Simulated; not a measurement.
# CS2 (carbon disulfide): wB97X/STO-3G

What is the electronic atomisation energy of CS2 (carbon disulfide) at wB97X/STO-3G? 

The results are computed with an electronic-structure code.

33 further runs of the same task are left out: 3 that didn't finish, 30 set aside as unsound or not needed.

## (1) Starting point

The species is CS2 (3 atoms), meant as a singlet with charge 0. As SMILES, `S=C=S`. The coordinates come from a PBE0-D4/def2-TZVP relaxation.

Bond lengths: S1–C2 1.548 Å, C2–S3 1.548 Å. Angles: S1–C2–S3 180.0°.

## (2) A single-point energy at wB97X/STO-3G

Contents of molecule.yaml:

```yaml
crystal:
  periodic: [false, false, false]
  atoms:
    - {symbol: S, position_ang: [1.357000, -0.156000, 0.729100]}
    - {symbol: C, position_ang: [-0.000000, -0.000000, -0.000000]}
    - {symbol: S, position_ang: [-1.357000, 0.156000, -0.729100]}
basis:
  gaussian:
    orbitals: STO-3G
accuracy: high
hamiltonian:
  xc: {name: wB97X}
```

Run with:

```bash
$ dft run molecule.yaml --threads 1 --pin off --max-ram 2610MiB --events-out events.jsonl --progress --plain --runs-dir runs
```

Standard output:

```text
Warning: RAYON_NUM_THREADS=1 ignored (pool sized by the plan → 1); use --threads N
Functional definition: wB97X
  name "wB97X"
  parameter omega = 0.3/bohr
  parameter cx = 0.157706
  parameter cx1 = 0.726479
  parameter cx2 = 1.04760
  parameter cx3 = -5.70635
  parameter cx4 = 13.2794
  parameter css1 = -4.33879
  parameter css2 = 18.2308
  parameter css3 = -31.7430
  parameter css4 = 17.2901
  parameter cos1 = 2.37031
  parameter cos2 = -11.3995
  parameter cos3 = 6.58405
  parameter cos4 = -3.78132
  exchange = spin_sum(e_x_unif_sr(omega)*poly(b97_u_x, 1 - cx, cx1, cx2, cx3, cx4)) + cx*exact_x_sr(omega)
      + exact_x_lr(omega)
  correlation = spin_sum(e_c_pw_same_spin*poly(b97_u_same, 1, css1, css2, css3, css4))
      + integral(e_c_pw_opposite_spin*poly(b97_u_opposite, 1, cos1, cos2, cos3, cos4))
399 factors; integrals over basis functions are off by at most 1.6e-8 eV
134 factors; integrals over basis functions are off by at most 7.8e-10 eV
mean field evaluation 1: about -22452.2085 eV, gradient 2.7e1 eV
mean field evaluation 2: about -22451.3646 eV, gradient 3.3e1 eV
mean field evaluation 4: about -22454.3301 eV, gradient 7.4e-2 eV
mean field evaluation 8: about -22454.2859 eV, gradient 2.4e-4 eV
mean field evaluation 16: about -22454.2859 eV, gradient 7.0e-8 eV
mean field -22454.28588277 eV, -825.1797861303 hartree, gradient 2.6e-8 eV, S^2 0.000000; 0 other end points of the search recorded, 0 dependent functions left out
reference -22454.28588165 eV, -825.1797860891 hartree; 19, 19 occupied and 4, 4 virtual orbitals, 399 factors
Total energy: -22454.28588165 eV, -825.1797860891 hartree
```

Wall time 4.5 s (1 thread of Arm Neoverse V1, shared host); peak memory 0.23 GiB.

## (3) The C atom at the same level

Contents of molecule.yaml:

```yaml
crystal:
  periodic: [false, false, false]
  atoms:
    - symbol: C
      position_ang: [0.000000, 0.000000, 0.000000]
basis:
  gaussian:
    orbitals: STO-3G
magnetization:
  spin_polarized: true
  initial_magnetization: 2
hamiltonian:
  xc: {name: wB97X}
accuracy: high
```

Run the same way, it converges to -37.34788 Eh (log not shown).

## (4) The S atom at the same level

Edit molecule.yaml of step 3 so:

```diff
@@ -3,4 +3,3 @@
   atoms:
-    - symbol: C
-      position_ang: [0.000000, 0.000000, 0.000000]
+    - {symbol: S, position_ang: [0.000000, 0.000000, 0.000000]}
 basis:
```

Run the same way, it converges to -393.67757 Eh (log not shown).

## (5) Results

Level: wB97X/STO-3G.

| quantity | value |
| --- | --- |
| molecule: total energy | -825.17979 Eh |
| C atom: total energy | -37.34788 Eh |
| C atom: ⟨S²⟩ | 2.000 |
| S atom: total energy | -393.67757 Eh |
| S atom: ⟨S²⟩ | 2.000 |
| electronic atomisation energy | 12.974 eV |

What this shows: Taking the molecule apart into free atoms costs 12.97 eV (1252 kJ/mol), before zero-point energy and without spin-orbit coupling. In a minimal basis such a difference can be off by several eV, whatever the method.
